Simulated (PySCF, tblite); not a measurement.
**C6H15BOS: geometry, infrared bands and NMR shifts**

Wanted: the infrared bands and NMR shifts of C6H15BOS (`CC[S@](=O)CCB(C)C`), by calculation.

The runs use tblite 0.8.0 and PySCF 2.14.0, with density-fitted response routines of our own; the level of theory stands in each step. All values are computed, except where a source is named. Atoms are numbered from 0 throughout.

### Step 1. Starting geometry

24 atoms, charge 0, multiplicity 1; geometry from: force field or distance geometry start.

Bonds of the start (Å): C0–C1 1.49, C1–S2 1.78, S2–O3 1.51, S2–C4 1.77, C4–C5 1.51, C5–B6 1.57, B6–C7 1.59, B6–C8 1.59, C0–H9 1.12, C0–H10 1.09, C0–H11 1.13, C1–H12 1.12, C1–H13 1.12, C4–H14 1.12, C4–H15 1.10, C5–H16 1.09, C5–H17 1.13, C7–H18 1.11, C7–H19 1.09, C7–H20 1.12, C8–H21 1.10, C8–H22 1.12, C8–H23 1.10.

### Step 2. Optimising the geometry with GFN2-xTB

What the job is given:

```
{"job": {"kind": "relax", "xc": "GFN2-xTB", "basis": "xTB"}, "charge": 0, "multiplicity": 1}
C     -3.725400    -0.599300    -0.210800
C     -3.252400     0.665200     0.427800
S     -1.628900     1.207800    -0.075400
O     -1.595800     1.901000    -1.420000
C     -0.328500     0.046400     0.240800
C      0.933800     0.688200    -0.269900
B      2.232300    -0.171100    -0.092200
C      3.590600     0.623300     0.167400
C      2.396700    -1.695300    -0.517600
H     -4.497300    -0.287700    -0.962800
H     -2.906500    -1.116900    -0.718500
H     -4.234000    -1.223500     0.578300
H     -3.974300     1.486000     0.172500
H     -3.289800     0.591800     1.543700
H     -0.462000    -0.907400    -0.337000
H     -0.278900    -0.255100     1.298700
H      0.757000     1.064700    -1.273200
H      1.090900     1.594900     0.382300
H      4.217500     0.520000    -0.745700
H      4.116100     0.292100     1.066300
H      3.377200     1.722600     0.263800
H      1.531300    -2.062800    -1.088500
H      2.629500    -2.301700     0.400800
H      3.289200    -1.763400    -1.156500
```

The run is started by

```console
$ OMP_NUM_THREADS=1 python probes_run.py task.json out
```

One launch serves the whole session: the jobs run in the order shown.

What it wrote:

```text
step      E/eV     max force
  0    -787.60442    5.818
  1    -788.37869    3.317
  2    -788.72259    0.999
  3    -788.82098    0.675
  4    -788.87308    0.603
  5    -788.91261    0.693
  6    -788.94112    0.578
  7    -788.96723    0.513
  8    -788.99048    0.454
  9    -789.01239    0.436
 10    -789.02861    0.275
 11    -789.03974    0.307
 12    -789.04893    0.219
 13    -789.05681    0.182
 14    -789.06370    0.244
 15    -789.06972    0.222
 16    -789.07508    0.162
 17    -789.08066    0.185
 18    -789.08711    0.187
 19    -789.09403    0.209
 20    -789.10059    0.182
 21    -789.10727    0.209
 22    -789.11569    0.233
 23    -789.12653    0.284
 24    -789.13883    0.297
 25    -789.15101    0.229
 26    -789.16162    0.243
 27    -789.17032    0.222
 28    -789.17764    0.232
 29    -789.18372    0.222
 30    -789.18841    0.212
 31    -789.19309    0.169
 32    -789.19764    0.143
 33    -789.20090    0.161
 34    -789.20500    0.197
 35    -789.20993    0.219
 36    -789.21543    0.161
 37    -789.22039    0.161
 38    -789.22452    0.138
 39    -789.22904    0.207
 40    -789.23433    0.235
 41    -789.23917    0.181
 42    -789.24299    0.151
 43    -789.24666    0.193
 44    -789.25114    0.242
 45    -789.25709    0.214
 46    -789.26137    0.123
 47    -789.26373    0.097
 48    -789.26558    0.134
 49    -789.26774    0.138
 50    -789.26961    0.118
 51    -789.27099    0.082
 52    -789.27216    0.077
 53    -789.27370    0.107
 54    -789.27537    0.117
 55    -789.27671    0.078
 56    -789.27766    0.064
 57    -789.27863    0.078
 58    -789.27990    0.092
 59    -789.28133    0.096
 60    -789.28249    0.079
 61    -789.28347    0.093
 62    -789.28454    0.096
 63    -789.28647    0.115
 64    -789.28834    0.109
 65    -789.28972    0.065
 66    -789.29066    0.072
 67    -789.29162    0.074
 68    -789.29295    0.082
 69    -789.29457    0.093
 70    -789.29584    0.085
 71    -789.29704    0.092
 72    -789.29815    0.090
 73    -789.30024    0.071
 74    -789.30124    0.072
 75    -789.30308    0.072
 76    -789.30445    0.082
 77    -789.30593    0.080
 78    -789.30731    0.076
 79    -789.30859    0.084
 80    -789.30993    0.109
 81    -789.31121    0.096
 82    -789.31278    0.075
 83    -789.31353    0.062
 84    -789.31458    0.047
 85    -789.31507    0.042
 86    -789.31547    0.043
 87    -789.31586    0.042
 88    -789.31631    0.038
 89    -789.31667    0.039
 90    -789.31690    0.033
 91    -789.31706    0.028
 92    -789.31723    0.035
 93    -789.31749    0.044
 94    -789.31777    0.040
 95    -789.31804    0.039
 96    -789.31835    0.042
 97    -789.31880    0.041
 98    -789.31940    0.051
 99    -789.32006    0.052
100    -789.32059    0.039
101    -789.32092    0.040
102    -789.32119    0.033
103    -789.32150    0.052
104    -789.32185    0.046
105    -789.32225    0.032
106    -789.32268    0.034
107    -789.32303    0.044
108    -789.32375    0.056
109    -789.32462    0.055
110    -789.32560    0.070
111    -789.32646    0.060
112    -789.32721    0.083
113    -789.32797    0.065
114    -789.32871    0.050
115    -789.32935    0.048
116    -789.32963    0.042
117    -789.33019    0.047
118    -789.33073    0.057
119    -789.33136    0.051
120    -789.33192    0.041
121    -789.33234    0.065
122    -789.33290    0.068
123    -789.33343    0.054
124    -789.33419    0.043
125    -789.33450    0.045
126    -789.33492    0.035
127    -789.33519    0.038
128    -789.33542    0.028
129    -789.33555    0.022
130    -789.33564    0.019
131    -789.33572    0.019
132    -789.33581    0.018
133    -789.33591    0.018
134    -789.33599    0.021
135    -789.33607    0.021
136    -789.33613    0.016
137    -789.33617    0.010
138    -789.33619    0.010
```

Relaxation path: (not every step is listed)

```tsv
step	energy from step 0 (eV)	largest force (eV/Å)
0	0.0000	5.8178
1	-0.7743	3.3170
2	-1.1182	0.9988
3	-1.2166	0.6753
4	-1.2687	0.6029
5	-1.3082	0.6934
6	-1.3367	0.5778
7	-1.3628	0.5129
8	-1.3861	0.4539
20	-1.4962	0.1817
32	-1.5932	0.1431
44	-1.6467	0.2422
56	-1.6732	0.0639
68	-1.6885	0.0824
80	-1.7055	0.1090
92	-1.7128	0.0351
104	-1.7174	0.0457
116	-1.7252	0.0423
128	-1.7310	0.0282
133	-1.7315	0.0175
134	-1.7316	0.0205
135	-1.7316	0.0210
136	-1.7317	0.0156
137	-1.7318	0.0099
138	-1.7318	0.0097
```

Close pairs (by a distance rule), those that changed most:

```tsv
bond	before (Å)	after (Å)	change (Å)
S2–C4	1.772	1.857	+0.085
C1–S2	1.784	1.868	+0.083
S2–O3	1.513	1.467	-0.046
C0–H11	1.127	1.088	-0.039
C7–H20	1.124	1.087	-0.037
C4–H14	1.123	1.087	-0.037
C8–H22	1.125	1.089	-0.036
C5–H17	1.128	1.093	-0.034
```

The final coordinates are the input of the step that follows.

### Step 3. Infrared spectrum with GFN2-xTB

What the job is given:

```
{"job": {"kind": "ir", "xc": "GFN2-xTB", "basis": "xTB"}, "charge": 0, "multiplicity": 1}
C     -3.384123    -0.708522    -0.362968
C     -3.142120     0.420337     0.614241
S     -1.735795     1.518402     0.062404
O     -1.897485     1.674569    -1.387044
C     -0.382442     0.264010     0.267579
C      0.946891     0.917769    -0.077638
B      2.207801    -0.031864    -0.190744
C      3.651127     0.598576    -0.168606
C      2.031281    -1.591550    -0.342209
H     -3.277274    -0.319316    -1.375696
H     -2.674893    -1.520852    -0.220519
H     -4.389067    -1.110575    -0.252947
H     -4.004906     1.084609     0.657009
H     -2.903317     0.081147     1.619448
H     -0.598732    -0.558143    -0.409019
H     -0.408711    -0.073641     1.301434
H      0.829172     1.392290    -1.059657
H      1.128777     1.742620     0.616663
H      4.268494     0.223712    -0.983009
H      4.161277     0.299555     0.747578
H      3.666810     1.684766    -0.207360
H      1.505499    -1.819124    -1.269376
H      1.419965    -2.009990     0.456073
H      2.970038    -2.139017    -0.361151
```

What it wrote:

```text
mode    cm-1     km/mol
  1      18.1      0.78
  2      40.6      2.59
  3      54.2      1.17
  4      69.5      1.19
  5      75.8      1.63
  6     104.5      2.72
  7     114.2      4.37
  8     184.9      4.01
  9     192.8      0.83
 10     207.5      0.24
 11     259.7      1.06
 12     298.8      3.52
 13     316.0      1.75
 14     348.4      3.99
 15     393.9     10.29
 16     451.0     15.12
 17     616.2     50.23
 18     647.9      7.24
 19     679.1     15.64
 20     699.0      3.36
 21     721.1      0.61
 22     786.7     23.38
 23     823.1     41.55
 24     864.9      5.07
 25     876.0     15.46
 26     906.5    128.36
 27     973.6      5.01
 28    1022.3      9.09
 29    1042.6      7.48
 30    1073.9     22.83
 31    1089.4     17.23
 32    1120.0    213.45
 33    1128.4    147.95
 34    1175.7    161.76
 35    1183.4     80.56
 36    1211.6      3.51
 37    1234.6      2.85
 38    1244.1     13.63
 39    1302.1     66.51
 40    1383.0     45.11
 41    1388.5     15.88
 42    1406.7      3.85
 43    1428.5      0.89
 44    1451.8      0.80
 45    1455.1     10.98
 46    1485.0      1.44
 47    1490.7      2.92
 48    1492.2      0.80
 49    1493.1      6.76
 50    1498.1      0.63
 51    1500.6      3.25
 52    2927.4     11.35
 53    2967.9     23.83
 54    2998.3      7.17
 55    3000.1      7.94
 56    3002.6     36.31
 57    3006.8     21.18
 58    3010.7      4.23
 59    3018.0     18.08
 60    3019.6     39.50
 61    3024.6     27.35
 62    3027.5     45.21
 63    3029.6     12.88
 64    3037.8     31.51
 65    3041.2     27.58
 66    3043.9     53.51
```

Which atoms move in the most intense modes:

```tsv
cm⁻¹	km/mol	atoms
616	50.2	C1 47 %, S2 33 %
906	128.4	B6 22 %
1120	213.4	O3 36 %, S2 20 %, B6 15 %
1128	147.9	O3 27 %, B6 25 %, S2 14 %
1176	161.8	B6 48 %, C5 10 %, H14 10 %
1183	80.6	H14 30 %, B6 27 %, H15 13 %
1302	66.5	H17 41 %, C5 26 %, H16 11 %
3044	53.5	H23 82 %
```

### Step 4. Chemical shifts: PBE0/pcSseg-1

Settings changed since step 3:

```diff
@@ -1,2 +1,2 @@
-{"job": {"kind": "ir", "xc": "GFN2-xTB", "basis": "xTB"}, "charge": 0, "multiplicity": 1}
+{"job": {"kind": "nmr", "xc": "PBE0", "basis": "pcSseg-1"}, "charge": 0, "multiplicity": 1}
 C     -3.384123    -0.708522    -0.362968
```

Level: GIAO PBE0/pcSseg-1 NMR shielding, non-relativistic, gas phase.

What it wrote:

```text
coarse grid: 19616 points
cycle   1  E = -735.0263602278  dE =  1.014e+00  |g| = 9.854e-01  |ddm| = 4.290e+00
cycle   2  E = -734.3409859843  dE =  6.854e-01  |g| = 2.060e+00  |ddm| = 3.782e+00
cycle   3  E = -735.2051194998  dE = -8.641e-01  |g| = 3.309e-01  |ddm| = 3.240e+00
cycle   4  E = -735.2298996437  dE = -2.478e-02  |g| = 8.963e-02  |ddm| = 4.103e-01
cycle   5  E = -735.2317078156  dE = -1.808e-03  |g| = 2.327e-02  |ddm| = 1.092e-01
cycle   6  E = -735.2318357647  dE = -1.279e-04  |g| = 6.142e-03  |ddm| = 3.138e-02
cycle   7  E = -735.2318448756  dE = -9.111e-06  |g| = 1.152e-03  |ddm| = 7.660e-03
final grid: 181992 points
cycle   8  E = -735.2953207438  dE = -5.643e-05  |g| = 1.362e-02  |ddm| = 3.883e-02
cycle   9  E = -735.2952681237  dE =  5.262e-05  |g| = 2.068e-02  |ddm| = 3.226e-02
cycle  10  E = -735.2953613268  dE = -9.320e-05  |g| = 4.005e-03  |ddm| = 2.354e-02
cycle  11  E = -735.2953645350  dE = -3.208e-06  |g| = 2.738e-04  |ddm| = 3.857e-03
cycle  12  E = -735.2953645520  dE = -1.701e-08  |g| = 1.429e-04  |ddm| = 5.612e-04
cycle  13  E = -735.2953645568  dE = -4.786e-09  |g| = 2.890e-05  |ddm| = 1.594e-04
cycle  14  E = -735.2953645570  dE = -1.849e-10  |g| = 6.328e-06  |ddm| = 3.372e-05
converged SCF energy = -735.2953645570

GIAO shielding tensors (ppm)
atom      isotropic    diamagn.    paramagn.     s11        s22        s33       span
  0 C      185.851     248.589     -62.737    174.179    184.910    198.465     24.286
  1 C      136.536     256.772    -120.236    113.903    125.586    170.118     56.216
  2 S      192.759    1054.893    -862.134     45.002    140.025    393.251    348.248
  3 O      315.937     398.915     -82.978    110.248    341.692    495.871    385.623
  4 C      131.419     257.975    -126.556    104.143    117.952    172.163     68.020
  5 C      158.078     254.544     -96.465    143.517    155.745    174.974     31.457
  6 B        9.678     186.682    -177.004    -45.784    -43.064    117.883    163.668
  7 C      170.300     251.948     -81.648    150.653    172.999    187.250     36.597
  8 C      174.045     254.597     -80.552    154.249    182.799    185.089     30.840
  9 H       29.374      30.260      -0.886     24.209     29.829     34.085      9.876
 10 H       30.799      32.111      -1.312     25.052     30.044     37.302     12.250
 11 H       30.640      27.022       3.617     25.325     27.719     38.875     13.551
 12 H       29.011      30.181      -1.170     23.870     28.152     35.011     11.141
 13 H       29.727      33.106      -3.379     26.999     27.748     34.435      7.435
 14 H       28.973      37.407      -8.434     22.604     31.079     33.236     10.631
 15 H       29.998      36.205      -6.207     25.446     30.866     33.682      8.237
 16 H       29.903      33.172      -3.269     24.893     31.307     33.508      8.615
 17 H       29.967      33.549      -3.583     24.720     29.960     35.221     10.501
 18 H       30.624      28.340       2.284     26.885     29.093     35.894      9.010
 19 H       30.864      28.596       2.268     27.415     28.939     36.236      8.820
 20 H       30.622      30.438       0.184     26.512     30.421     34.935      8.424
 21 H       30.912      32.686      -1.774     26.055     30.968     35.713      9.658
 22 H       30.911      33.517      -2.606     25.859     31.794     35.081      9.222
 23 H       30.626      30.008       0.618     26.563     29.322     35.992      9.429
```

It took 47 s on 1 thread of Arm Neoverse V2, shared host; peak memory 1.1 GiB.

The references, computed at this level on geometries of the same kind, shield at (ppm): 1H TMS 31.72, 13C TMS 186.9, 17O H2O 336.1, 11B BF3·OEt2 100.1, 33S CS2 504. Their shielding less the atom's gives the shift. The references are single molecules in the gas phase, so shifts against H2O, NH3 or PH3 are not on the usual liquid scales. Atoms listed in one row are averaged.

```tsv
atoms	environment	σ (ppm)	δ (ppm)	δ scaled to CDCl3
C4	sp3 CH2 bonded to S	131.4	55.5	47.8
C1	sp3 CH2 bonded to S	136.5	50.4	42.9
C5	sp3 CH2 bonded to B	158.1	28.8	26.2
C7, C8	methyl carbon bonded to B	172.2	14.8	12.5
C0	methyl carbon	185.9	1.1	-0.9
H14	hydrogen on an sp3 CH2 bonded to S	28.97	2.74	2.69
H12	hydrogen on an sp3 CH2 bonded to S	29.01	2.71	2.66
H13	hydrogen on an sp3 CH2 bonded to S	29.73	1.99	1.98
H16	hydrogen on an sp3 CH2 bonded to B	29.90	1.81	1.82
H17	hydrogen on an sp3 CH2 bonded to B	29.97	1.75	1.76
H15	hydrogen on an sp3 CH2 bonded to S	30.00	1.72	1.73
H9, H10, H11	hydrogen on a methyl carbon	30.27	1.45	1.47
H18, H19, H20, H21, H22, H23	hydrogen on a methyl carbon bonded to B	30.76	0.96	1.01
S2	sulfoxide sulfur	193	311	–
O3	S=O oxygen	315.9	20.1	–
B6	boron bonded to 3 C	9.7	90.4	–
```

The scaled column applies a straight-line fit of computed shieldings to shifts measured in CDCl3, with any fitted terms for Cl, Br or S neighbours (root-mean-square error 0.16 ppm for H, 1.9 ppm for C).

The run also stored atomic charges by several schemes (e):

```tsv
atoms	Mulliken	IAO	Hirshfeld	ESP fit
C0	-0.29	-0.43	-0.12	-0.02
C1	-0.39	-0.40	-0.08	-0.08
S2	0.61	1.06	0.33	0.16
O3	-0.63	-0.91	-0.36	-0.42
C4	-0.38	-0.39	-0.08	-0.21
C5	-0.46	-0.41	-0.15	-0.40
B6	0.48	0.36	0.22	0.70
C7, C8	-0.52	-0.58	-0.20	-0.70
```

Mayer bond orders: C0–C1 1.02, C1–S2 0.88, S2–O3 1.51, S2–C4 0.87, C4–C5 1.05, C5–B6 0.98, B6–C7 1.07, B6–C8 1.05.

### Step 5. Results

| quantity | value |
| --- | --- |
| strongest single infrared mode (GFN2-xTB) | 1120 cm⁻¹, 213 km/mol |
| zero-point energy (GFN2-xTB) | 126.1 kcal/mol |
| 13C shifts against TMS (PBE0/pcSseg-1) | 55.5, 50.4, 28.8, 14.8, 1.1 ppm |
| 1H shifts against TMS (PBE0/pcSseg-1) | 2.74, 2.71, 1.99, 1.81, 1.75, 1.72, 1.45, 0.96 ppm |
| 33S shifts against CS2 (PBE0/pcSseg-1) | 311 ppm |
| 17O shifts against H2O (PBE0/pcSseg-1) | 20.1 ppm |
| 11B shifts against BF3·OEt2 (PBE0/pcSseg-1) | 90.4 ppm |

In words: Relaxing lowered the energy by 1.732 eV in 138 steps; the bonded pair that moved most is S2–C4 (with another pair as far), from 1.772 to 1.857 Å. No mode is imaginary among the 66: a minimum at this level. The strongest single mode, at 1120 cm⁻¹, is spread over several atoms, O3, S2, B6 among them. GFN2-xTB is a fitted tight-binding method: band positions and strengths are rough. Its intensities can rank the bands wrongly. At PBE0/pcSseg-1: The largest span, 386 ppm, is at O3, where the paramagnetic term is -83 ppm.
